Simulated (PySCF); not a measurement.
# CBr3F: the cost of one run

Computed with PySCF 2.14.0. Level: levels as typed in each script, gas phase, geometry from GFN2-xTB.

### 1 Where the work starts

SMILES `FC(Br)(Br)Br`, 5 atoms, charge 0, spin multiplicity 1.

Bond lengths: F1–C2 1.324 Å, C2–Br3 1.946 Å, C2–Br4 1.947 Å, C2–Br5 1.946 Å. Angles: F1–C2–Br3 108.7°, F1–C2–Br4 108.7°, F1–C2–Br5 108.7°, Br3–C2–Br4 110.2°, Br3–C2–Br5 110.3°, Br4–C2–Br5 110.2°.

Geometry (Å):

```mol
CBr3F
  3D, bonds by distance, orders not assigned

  5  4  0  0  0  0  0  0  0  0999 V2000
   -0.0010   -0.0003    1.7702 F   0  0
   -0.0004   -0.0001    0.4465 C   0  0
   -0.0165   -1.8436   -0.1773 Br  0  0
    1.6051    0.9075   -0.1771 Br  0  0
   -1.5882    0.9362   -0.1774 Br  0  0
  1  2  8  0
  2  3  8  0
  2  4  8  0
  2  5  8  0
M  END
```

### 2 Density, bond paths and surface potential (B3LYP/def2-svpd)

Input file input.py:

```python
import numpy as np
from pyscf import gto, scf, dft
from pyscf.scf import atom_ks, atom_hf
from scipy.linalg import block_diag

def solve(mol, dm0=None, hcore=None):
    mf = (dft.UKS if mol.spin else dft.RKS)(mol, xc='b3lyp')
    mf.grids.level = 3
    mf = mf.density_fit(auxbasis='def2-universal-jkfit')
    mf.conv_tol, mf.max_cycle = 1e-8, 80
    if hcore is not None:
        mf.get_hcore = lambda *args: hcore
    mf.kernel(dm0)
    if not mf.converged:
        mf = mf.newton().run(mf.mo_coeff, mf.mo_occ, max_cycle=30)
    assert mf.converged, 'SCF not converged'
    return mf

mol = gto.M(atom='''
F     -0.00097    -0.00034     1.77022
C     -0.00044    -0.00013     0.44647
Br    -0.01650    -1.84359    -0.17731
Br     1.60507     0.90747    -0.17705
Br    -1.58824     0.93623    -0.17738
''', basis='def2-svpd', charge=0, spin=0, verbose=4)
mf = solve(mol)
mf.analyze()
# spherically averaged free atoms, for the promolecule
atm = atom_ks.get_atm_nrks(mol, xc='b3lyp')
pro = block_diag(*[(atm[a[0]][2] * atm[a[0]][3]) @ atm[a[0]][2].T for a in mol._atom])
np.savez('result.npz', e=mf.e_tot, c=mf.mo_coeff, occ=mf.mo_occ, eps=mf.mo_energy, pro=pro, dip=mf.dip_moment(verbose=0), s2=mf.spin_square()[0])
```

The run is started by

```sh
$ OMP_NUM_THREADS=1 python input.py
```

Q: Estimate wall time and peak memory on 1 thread of Arm Neoverse V1, shared host.

About 28 s, with a peak of 0.67 GiB.
